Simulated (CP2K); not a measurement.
# GFN2-xTB run of C3H8SSi (SMILES C[SiH2]C(C)=S)

Aim: the energy change on altering one bond length of C3H8SSi at GFN2-xTB, from 2 runs. 

Program for the calculation: CP2K 2026.2.

4 further runs of the same task are left out: 1 that didn't finish, 3 set aside as unsound or not needed.

### 1 Starting point

C3H8SSi has 13 atoms, charge 0, and is taken as a singlet. As SMILES, `C[SiH2]C(C)=S`. Geometry: a rough force-field guess. This is one conformer, not always the lowest.

Bond lengths: C1–Si2 1.837 Å, Si2–C3 1.855 Å, C3–C4 1.474 Å, C3–S5 1.697 Å, C1–H6 1.060 Å, C1–H7 1.089 Å, C1–H8 1.145 Å, Si2–H9 1.449 Å, Si2–H10 1.487 Å, C4–H11 1.170 Å, C4–H12 1.048 Å, C4–H13 1.160 Å. Some angles: C1–Si2–C3 110.9°, Si2–C3–C4 123.6°, Si2–C3–S5 118.3°, C4–C3–S5 118.2°, C1–Si2–H9 108.4°, C1–Si2–H10 109.6°, C3–Si2–H9 109.2°, C3–Si2–H10 111.9°, Si2–C1–H6 113.4°, Si2–C1–H7 113.0°.

### 2 A single-point energy at GFN2-xTB

The input, gas.inp:

```
&FORCE_EVAL
    METHOD Quickstep
    &DFT
        CHARGE 0
        MULTIPLICITY 1
        # Quickstep
        &QS
            METHOD XTB
            EPS_DEFAULT 1.0E-10
            &XTB
                GFN_TYPE TBLITE
                &TBLITE
                    METHOD GFN2
                &END
                CHECK_ATOMIC_CHARGES F
            &END
        &END
        # no periodic images
        &POISSON
            PERIODIC NONE
            POISSON_SOLVER ANALYTIC
        &END
        # self-consistent field
        &SCF
            SCF_GUESS ATOMIC
            EPS_SCF 1.0E-06
            MAX_SCF 150
            ADDED_MOS 8
            &DIAGONALIZATION
                ALGORITHM STANDARD
            &END
            &MIXING
                METHOD DIRECT_P_MIXING
                ALPHA 0.4
            &END
            &SMEAR ON
                METHOD FERMI_DIRAC
                ELECTRONIC_TEMPERATURE [K] 300
            &END
        &END
        &PRINT
            &MOMENTS
                PERIODIC F
                REFERENCE COM
                MAX_MOMENT 1
            &END
            &MO ON
                ENERGIES T
                OCCUPATION_NUMBERS T
                NDIGITS 6
                &EACH
                    QS_SCF 0
                &END
                ADD_LAST NUMERIC
            &END
            &HIRSHFELD OFF
            &END
        &END
    &END
    # atoms, cell and kinds
    &SUBSYS
        # box in angstrom
        &CELL
            ABC [angstrom] 14.3 14.5 14.2
            PERIODIC NONE
        &END
        &COORD
            C     -1.082000     1.035100     1.391300
            Si    -0.291400     0.925500    -0.263500
            C      0.996000    -0.410200    -0.295800
            C      0.840500    -1.674600    -1.038200
            S      2.433600    -0.162100     0.571200
            H     -1.582600     0.145300     1.677900
            H     -0.399800     1.380500     2.166300
            H     -1.886900     1.848100     1.336300
            H     -1.316900     0.621500    -1.240700
            H      0.273800     2.249900    -0.636000
            H      0.033600    -2.292700    -0.459100
            H      1.699300    -2.263800    -1.155700
            H      0.303400    -1.437200    -2.039100
        &END
        &TOPOLOGY
            &CENTER_COORDINATES
            &END
        &END
    &END
&END

&GLOBAL
    PROJECT gas
    RUN_TYPE ENERGY
    PRINT_LEVEL MEDIUM
&END
```

Command:

```bash
$ OMP_NUM_THREADS=1 cp2k.psmp -i gas.inp > gas.out 2>&1
```

What it wrote:

```text
CP2K| version string:                                       CP2K version 2026.2
[...]
 GLOBAL| Method name                                                        CP2K
[...]
 GLOBAL| Run type                                                         ENERGY
[...]
                             - Atoms:                                         13
[...]
                             - Spherical basis functions:                     38
[...]
 Number of electrons:                                                         30
[...]
  *** SCF run converged in    23 steps ***
[...]
  Fermi energy:                                                -0.32736205191706
[...]
 TB_DIPOLE| Moment [Debye]         -2.76883970      -0.25703006      -1.33147788
 TB_DIPOLE| Derivative [a.u.]       0.00000000       0.00000000       0.00000000
[...]
 ENERGY| Total FORCE_EVAL ( QS ) energy [hartree]            -15.419325567741854
[...]
```

It took 1.3 s on 1 thread of Intel Xeon Platinum 8259CL at 2.50GHz (Skylake/Cascade Lake), shared host; peak memory 0.19 GiB.

### 3 The distorted shape, same level

The input, mol.inp:

```
&GLOBAL
   PROJECT mol
   RUN_TYPE ENERGY
   PRINT_LEVEL MEDIUM
&END GLOBAL

&FORCE_EVAL
   METHOD QS
   &DFT
      &QS
         METHOD XTB
         EPS_DEFAULT 1.0E-10
         &XTB
            GFN_TYPE TBLITE
            &TBLITE
               METHOD GFN2
            &END TBLITE
            CHECK_ATOMIC_CHARGES F
         &END XTB
      &END QS
      ! no periodic images
      &POISSON
         PERIODIC NONE
         POISSON_SOLVER ANALYTIC
      &END POISSON
      &SCF
         SCF_GUESS ATOMIC
         EPS_SCF 1.0E-06
         MAX_SCF 150
         ADDED_MOS 8
         &DIAGONALIZATION
            ALGORITHM STANDARD
         &END DIAGONALIZATION
         &MIXING
            METHOD DIRECT_P_MIXING
            ALPHA 0.4
         &END MIXING
         &SMEAR ON
            METHOD FERMI_DIRAC
            ELECTRONIC_TEMPERATURE [K] 300
         &END SMEAR
      &END SCF
      ! extra output
      &PRINT
         &MOMENTS
            PERIODIC F
            REFERENCE COM
            MAX_MOMENT 1
         &END MOMENTS
         &MO ON
            ENERGIES T
            OCCUPATION_NUMBERS T
            NDIGITS 6
            &EACH
               QS_SCF 0
            &END EACH
            ADD_LAST NUMERIC
         &END MO
         &HIRSHFELD OFF
         &END HIRSHFELD
      &END PRINT
   &END DFT
   ! atoms, cell and kinds
   &SUBSYS
      ! vacuum box
      &CELL
         ABC 14.6 14.5 14.2
         PERIODIC NONE
      &END CELL
      &COORD
         C     -0.800314     0.750579     1.410548
         Si    -0.009714     0.640979    -0.244252
         C      1.277686    -0.694721    -0.276552
         C      1.122186    -1.959121    -1.018952
         S      2.715286    -0.446621     0.590448
         H     -1.300914    -0.139221     1.697148
         H     -0.118114     1.095979     2.185548
         H     -1.886900     1.848100     1.336300
         H     -1.035214     0.336979    -1.221452
         H      0.555486     1.965379    -0.616752
         H      0.315286    -2.577221    -0.439852
         H      1.980986    -2.548321    -1.136452
         H      0.585086    -1.721721    -2.019852
      &END COORD
      &TOPOLOGY
         &CENTER_COORDINATES
         &END CENTER_COORDINATES
      &END TOPOLOGY
   &END SUBSYS
&END FORCE_EVAL
```

Command:

```bash
$ OMP_NUM_THREADS=1 cp2k.psmp -i mol.inp -o mol.out
```

What it wrote:

```text
CP2K| version string:                                       CP2K version 2026.2
[...]
 GLOBAL| Method name                                                        CP2K
[...]
 GLOBAL| Run type                                                         ENERGY
[...]
                             - Atoms:                                         13
[...]
                             - Spherical basis functions:                     38
[...]
 Number of electrons:                                                         30
[...]
  *** SCF run converged in    22 steps ***
[...]
  Fermi energy:                                                -0.32993654863924
[...]
 TB_DIPOLE| Moment [Debye]         -2.47479164      -0.59084746      -1.26135432
 TB_DIPOLE| Derivative [a.u.]       0.00000000       0.00000000       0.00000000
[...]
 ENERGY| Total FORCE_EVAL ( QS ) energy [hartree]            -15.368615301686271
[...]
```

Wall time 1.4 s (1 thread of Intel Xeon Platinum 8259CL at 2.50GHz (Skylake/Cascade Lake), shared host); peak memory 0.19 GiB.

### 4 Summary of results

At GFN2-xTB:

| quantity | value |
| --- | --- |
| first shape: total energy | -15.41933 Eh |
| first shape: dipole moment (from atomic charges alone) | 3.08 D |
| first shape: HOMO energy | -9.42 eV |
| first shape: LUMO energy | -8.39 eV |
| first shape: HOMO–LUMO gap | 1.03 eV |
| distorted shape: total energy | -15.36862 Eh |
| distorted shape: dipole moment (from atomic charges alone) | 2.84 D |
| distorted shape: HOMO energy | -9.49 eV |
| distorted shape: LUMO energy | -8.47 eV |
| distorted shape: HOMO–LUMO gap | 1.02 eV |
| energy change with the C1–H8 bond stretched from 1.145 to 1.546 Å | 1.380 eV |

**Reading.** With the C1–H8 bond stretched from 1.145 to 1.546 Å the energy rises by 1.38 eV (133 kJ/mol). The first shape isn't relaxed at this level, so the change isn't measured from a minimum. The dipole (first shape) comes from point charges on the atoms alone, without atomic dipoles, so it is partial. The dipole (distorted shape) comes from point charges on the atoms alone, without atomic dipoles, so it is partial.
